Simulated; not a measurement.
**PaB (rocksalt): the equilibrium volume**

At what volume is PaB (rocksalt) free of pressure? The start comes from a prototype table, not from a measured structure.

Computed with an electronic-structure code (DFT PBEsol, scalar-relativistic, plane waves, PAW, unless a step's input says otherwise).

### Step 1. Starting point

It takes space group Fm-3m (No. 225, cubic). The conventional cell has a = 5.240 Å, b = 5.240 Å, c = 5.240 Å, α = 90.00°, β = 90.00°, γ = 90.00°. Pa (site symmetry m-3m) is surrounded by 6 B at 2.62 Å. B (site symmetry m-3m) is surrounded by 6 Pa at 2.62 Å.

Structure file:

```cif
data_structure
_symmetry_space_group_name_H-M 'Fm-3m'
_symmetry_Int_Tables_number 225
_cell_length_a 5.2395
_cell_length_b 5.2395
_cell_length_c 5.2395
_cell_angle_alpha 90.000
_cell_angle_beta 90.000
_cell_angle_gamma 90.000
_cell_volume 143.84
loop_
_atom_site_label
_atom_site_type_symbol
_atom_site_symmetry_multiplicity
_atom_site_Wyckoff_symbol
_atom_site_fract_x
_atom_site_fract_y
_atom_site_fract_z
_atom_site_occupancy
Pa1 Pa 4 b 0.50000 0.00000 0.00000 1
B1 B 4 a 0.00000 0.00000 0.00000 1
```

Starting moments: Pa 2.00 μB.

### Step 2. The first run

Contents of input.yaml:

```yaml
crystal:
  lattice:
    - [0.0, 2.6197584303, 2.6197584303]
    - [2.6197584303, 0.0, 2.6197584303]
    - [2.6197584303, 2.6197584303, 0.0]
  atoms:
    - { symbol: Pa, position: [0.5, 0.5, 0.5], spin: 2.0 }
    - { symbol: B, position: [0.0, 0.0, 0.0] }
basis:
  ecutwfc: 420
  ecutrho_ratio: 4
kpoints:
  mp_grid: { grid: [12, 12, 12] }
hamiltonian:
  xc: pbesol
scf:
  occupations: { method: gaussian, width: 0.05 }
output:
  forces: true
  stress: true
  eigenvalues: true
  populations: true
magnetization:
  spin_polarized: true
```

Log (excerpt; [...] marks lines left out):

```text
Warning: RAYON_NUM_THREADS=4 ignored (pool sized by the plan → 4); use --threads N
Pa: projections on atomic orbitals take those of the free atom [Xe 4f14 5d10] 5f2 6s2 6p6 6d1 7s2, of charge +0.00 (hamiltonian.pseudopotentials.projection_atoms); the dataset's partial waves leave at most 6.5e-5 of an orbital's norm unspanned inside its sphere
band count auto-derived: 18 (N_el = 16.0; filled up to band 8; 13 by the electrons, moments and atoms)
[...]
Pseudopotentials: kind: paw
Pseudopotential: Pa, paw, valence charge 13, recommended cutoff 420 eV (normal), Pa.paw
Pseudopotential: B, paw, valence charge 3, recommended cutoff 420 eV (normal), B.paw
Functional definition: PBEsol
[...]
Crystal: 2 atoms, lattice volume = 35.960 Å³
Basis set: ecut = 420 eV, 725 PW (Γ), exchange–correlation on 50×50×50 points (8 copies of the dense FFT grid, shifted against one another)
Bands: 18, of which v1, the nominal top of the filled ones, is band 8 counted from 1 (7 counted from 0)
Symmetry: 48 space group operations
Space group: Fm-3m (ITA 225), of the structure as read, at distance tolerance 3.3e-5 Å
Magnetic group: BNS 225.116 (UNI 1618), of the structure as read, at distance tolerance 3.3e-5 Å
k-points: 72 of 1728
[...]
Starting moments: Σ|m| = 2 μB on 1 of 2 sites
[...]
SCF iter   1: F=—  HF=-13620.439400 eV  |F-HF|=—  |Δ(HF+E_count)|=         —  Δρ=8.24e-2 (↑8.24e-2 ↓4.38e-2)  dr2=5.15e0  dr2_m=8.07e-1  M=0.382 μB ∫|m|=0.383 μB  β_m=0.30  ethr=3.10e-3  ⟨swp⟩=5.9  Hψ=12145  notcnv=0
[...]
SCF iter  12: F=-13619.420645 eV  HF=-13619.420645 eV  |F-HF|=1.20e-10  |Δ(HF+E_count)|=  8.19e-11  Δρ=2.80e-7 (↑2.79e-7 ↓2.80e-7)  dr2=1.48e-10  dr2_m=9.12e-13  M=-0.000 μB ∫|m|=0.000 μB  ethr=5.34e-12  ⟨swp⟩=1.0  Hψ=5862  notcnv=0
[...]
WARN: the starting moments were not kept: the SCF closed with an absolute magnetisation of 3.6e-6 μB, where they sum to 2 μB in size (1 site). That is at most 0.1 of that sum. Measured as dr2_m measures the in/out step, that magnetisation stands 1.3e-12 eV from none, at or under the [...]
SCF converged after 12 iterations
Magnetization: -0.0000 μB (8.0000 up, 8.0000 down)
Absolute magnetization: 0.0000 μB (∫|ρ↑−ρ↓|, with the PAW one-centre terms)
Spin contamination: 0.0000 ħ² per cell (⟨S²⟩ above its minimum at these occupations)
Per-site moments (μB) at R_I (Å): [(-1.1632863441837438e-6, 1.08065035249875), (-1.0443911464846595e-6, 1.08065035249875)]
Free energy (F): -13619.420645 eV
[...]
E sigma→0 (E₀):  -13619.418663 eV
Entropy (-TS):   -0.003964 eV (-1.982 meV/atom)
Fermi energy:    14.964065 eV
[...]
--- Forces (eV/Å), atoms counted from 1 ---
  atom   1  Pa     0.00000000     0.00000000     0.00000000
  atom   2  B     -0.00000000     0.00000000     0.00000000
[...]
--- Stress (GPa, compression-positive) ---
       -4.631827      -0.000000       0.000000
        0.000000      -4.631827       0.000000
       -0.000000      -0.000000      -4.631827
  P = ⅓ Tr σ = -4.6318 GPa (-46.318 kbar)
--- Band table (eV; the first three rows and the last of 144) ---
  k-point 0 ↑: bands = ["-26.6609", "-2.3566", "-2.3566", "-2.3566", "7.2493", "14.3832", "14.3832", "14.3832", "15.2678", "16.4274", "16.4274", "16.4274", "16.8847", "16.8847", "16.8847", "18.7065", "18.7065", "20.6263"]
[...]
--- Löwdin populations: 2 sites ---
  site symbol       q [e]    m [muB]
     0     Pa     12.7846    -0.0000
     1      B      3.1901    -0.0000
  spilling = 0.001576 (of n_electrons = 16.000000)
```

Wall time 5.6 s (4 threads of an x86-64 CPU, shared host); peak memory 0.46 GiB.

Result: volume 17.980 Å³/atom, pressure -4.63 GPa, no gap, no moment left.

### Step 3. Volume 17.425 Å³/atom

Contents of input.yaml:

```yaml
crystal:
  lattice:
    - [0.0, 2.5925109808, 2.5925109808]
    - [2.5925109808, 0.0, 2.5925109808]
    - [2.5925109808, 2.5925109808, 0.0]
  atoms:
    - { symbol: Pa, position: [0.5, 0.5, 0.5], spin: 0.05 }
    - { symbol: B, position: [0.0, 0.0, 0.0] }
basis:
  ecutwfc: 420
  ecutrho_ratio: 4
kpoints:
  mp_grid: { grid: [12, 12, 12] }
hamiltonian:
  xc: pbesol
scf:
  occupations: { method: gaussian, width: 0.05 }
output:
  forces: true
  stress: true
  eigenvalues: true
  populations: true
magnetization:
  spin_polarized: true
```

Log (excerpt; [...] marks lines left out):

```text
Warning: where an SCF of this run starts from atoms to list the orders of its open shells, Pa (site 0, from 0) starts with 1.24 μB on its 5f shell, in the place of the 0.05 μB that the deck gives it: an open f shell starts with all that it can hold by Hund's first rule. To start from [...]
Warning: RAYON_NUM_THREADS=4 ignored (pool sized by the plan → 4); use --threads N
Pa: projections on atomic orbitals take those of the free atom [Xe 4f14 5d10] 5f2 6s2 6p6 6d1 7s2, of charge +0.00 (hamiltonian.pseudopotentials.projection_atoms); the dataset's partial waves leave at most 6.5e-5 of an orbital's norm unspanned inside its sphere
band count auto-derived: 18 (N_el = 16.0; filled up to band 8; 13 by the electrons, moments and atoms)
[...]
[... 4 set-up lines as earlier in the session ...]
[...]
Crystal: 2 atoms, lattice volume = 34.849 Å³
Basis set: ecut = 420 eV, 701 PW (Γ), exchange–correlation on 50×50×50 points (8 copies of the dense FFT grid, shifted against one another)
[...]
WARN: the starting moments were not kept: the SCF closed with an absolute magnetisation of 3.5e-6 μB, where they sum to 0.05 μB in size (1 site). That is at most 0.1 of that sum. Measured as dr2_m measures the in/out step, that magnetisation stands 2.2e-12 eV from none, at or under the [...]
SCF converged after 11 iterations
Magnetization: -0.0000 μB (8.0000 up, 8.0000 down)
Absolute magnetization: 0.0000 μB (∫|ρ↑−ρ↓|, with the PAW one-centre terms)
Spin contamination: 0.0000 ħ² per cell (⟨S²⟩ above its minimum at these occupations)
Per-site moments (μB) at R_I (Å): [(-8.56848783800282e-7, 1.06941077958), (-1.988190092722261e-6, 1.06941077958)]
Free energy (F): -13619.440231 eV
[...]
E sigma→0 (E₀):  -13619.438228 eV
Entropy (-TS):   -0.004005 eV (-2.002 meV/atom)
Fermi energy:    15.535383 eV
[...]
--- Forces (eV/Å), atoms counted from 1 ---
  atom   1  Pa     0.00000000    -0.00000000    -0.00000000
  atom   2  B     -0.00000000     0.00000000     0.00000000
[...]
--- Stress (GPa, compression-positive) ---
       -0.932991       0.000000       0.000000
       -0.000000      -0.932991       0.000000
        0.000000      -0.000000      -0.932991
  P = ⅓ Tr σ = -0.9330 GPa (-9.330 kbar)
--- Band table (eV; the first three rows and the last of 144) ---
  k-point 0 ↑: bands = ["-26.0202", "-1.6827", "-1.6827", "-1.6827", "7.7279", "14.9089", "14.9089", "14.9089", "15.8375", "16.9732", "16.9732", "16.9732", "17.5818", "17.5818", "17.5818", "19.3522", "19.3522", "21.4019"]
[...]
--- Löwdin populations: 2 sites ---
  site symbol       q [e]    m [muB]
     0     Pa     12.8068    -0.0000
     1      B      3.1677    -0.0000
  spilling = 0.001596 (of n_electrons = 16.000000)
```

Wall time 5.5 s (4 threads of an x86-64 CPU, shared host); peak memory 0.46 GiB.

Result: volume 17.425 Å³/atom, pressure -0.93 GPa, no gap, no moment left.

### Step 4. Next volume: 17.299 Å³/atom

Changes to input.yaml since step 3:

```diff
@@ -2,5 +2,5 @@
   lattice:
-    - [0.0, 2.5925109808, 2.5925109808]
-    - [2.5925109808, 0.0, 2.5925109808]
-    - [2.5925109808, 2.5925109808, 0.0]
+    - [0.0, 2.5862457128, 2.5862457128]
+    - [2.5862457128, 0.0, 2.5862457128]
+    - [2.5862457128, 2.5862457128, 0.0]
   atoms:
```

Log (excerpt; [...] marks lines left out):

```text
Warning: where an SCF of this run starts from atoms to list the orders of its open shells, Pa (site 0, from 0) starts with 1.24 μB on its 5f shell, in the place of the 0.05 μB that the deck gives it: an open f shell starts with all that it can hold by Hund's first rule. To start from [...]
Warning: RAYON_NUM_THREADS=4 ignored (pool sized by the plan → 4); use --threads N
Pa: projections on atomic orbitals take those of the free atom [Xe 4f14 5d10] 5f2 6s2 6p6 6d1 7s2, of charge +0.00 (hamiltonian.pseudopotentials.projection_atoms); the dataset's partial waves leave at most 6.5e-5 of an orbital's norm unspanned inside its sphere
band count auto-derived: 18 (N_el = 16.0; filled up to band 8; 13 by the electrons, moments and atoms)
[...]
[... 4 set-up lines as earlier in the session ...]
[...]
Crystal: 2 atoms, lattice volume = 34.597 Å³
Basis set: ecut = 420 eV, 645 PW (Γ), exchange–correlation on 50×50×50 points (8 copies of the dense FFT grid, shifted against one another)
[...]
WARN: the starting moments were not kept: the SCF closed with an absolute magnetisation of 5.8e-6 μB, where they sum to 0.05 μB in size (1 site). That is at most 0.1 of that sum. Measured as dr2_m measures the in/out step, that magnetisation stands 4.7e-12 eV from none, at or under the [...]
SCF converged after 11 iterations
Magnetization: -0.0000 μB (8.0000 up, 8.0000 down)
Absolute magnetization: 0.0000 μB (∫|ρ↑−ρ↓|, with the PAW one-centre terms)
Spin contamination: 0.0000 ħ² per cell (⟨S²⟩ above its minimum at these occupations)
Per-site moments (μB) at R_I (Å): [(-2.128574347798584e-6, 1.06682635653), (-2.0208840852146066e-6, 1.06682635653)]
Free energy (F): -13619.440980 eV
[...]
E sigma→0 (E₀):  -13619.438940 eV
Entropy (-TS):   -0.004080 eV (-2.040 meV/atom)
Fermi energy:    15.668374 eV
[...]
--- Forces (eV/Å), atoms counted from 1 ---
  atom   1  Pa     0.00000000    -0.00000000     0.00000000
  atom   2  B     -0.00000000    -0.00000000     0.00000000
[...]
--- Stress (GPa, compression-positive) ---
       -0.019288      -0.000000       0.000000
       -0.000000      -0.019288      -0.000000
        0.000000      -0.000000      -0.019288
  P = ⅓ Tr σ = -0.0193 GPa (-0.193 kbar)
--- Band table (eV; the first three rows and the last of 144) ---
  k-point 0 ↑: bands = ["-25.8703", "-1.5245", "-1.5245", "-1.5245", "7.8415", "15.0321", "15.0321", "15.0321", "15.9707", "17.1014", "17.1014", "17.1014", "17.7456", "17.7456", "17.7456", "19.5040", "19.5040", "21.5848"]
[...]
--- Löwdin populations: 2 sites ---
  site symbol       q [e]    m [muB]
     0     Pa     12.8119    -0.0000
     1      B      3.1624    -0.0000
  spilling = 0.001603 (of n_electrons = 16.000000)
```

Wall time 5.5 s (4 threads of an x86-64 CPU, shared host); peak memory 0.46 GiB.

In short: volume 17.299 Å³/atom, pressure -0.02 GPa, no gap, no moment left.

### Step 5. Pressure against volume so far

```tsv
step	level	mesh	relaxed	volume (Å³/atom)	pressure (GPa)
2	PBEsol	12×12×12	nothing	17.980	-4.63
3	PBEsol	12×12×12	nothing	17.425	-0.93
4	PBEsol	12×12×12	nothing	17.299	-0.02
```

How the cell compares, before and after:

| cell as typed | before | after | change |
| --- | --- | --- | --- |
| a (Å) | 3.705 | 3.658 | -1.3 % |
| b (Å) | 3.705 | 3.658 | -1.3 % |
| c (Å) | 3.705 | 3.658 | -1.3 % |
| volume (Å³/atom) | 17.980 | 17.299 | -3.8 % |
| shortest distance (Å) | 2.620 | 2.586 | -1.3 % |
| space group | Fm-3m | Fm-3m | same |

### Step 6. Results

| quantity | value |
| --- | --- |
| volume | 17.299 Å³/atom |
| pressure | -0.02 GPa |
| conventional cell | a = 5.172 Å, b = 5.172 Å, c = 5.172 Å, α = 90.00°, β = 90.00°, γ = 90.00° |
| gap on the mesh | none (metal) |

Over the 3 runs shown the cell moved from 17.98 to 17.30 Å³/atom, a change of -3.8 %, where the pressure is zero within 0.02 GPa. Spin–orbit coupling, which matters for such heavy elements, is left out. The starting moments of this run died out; other starts can end magnetic.
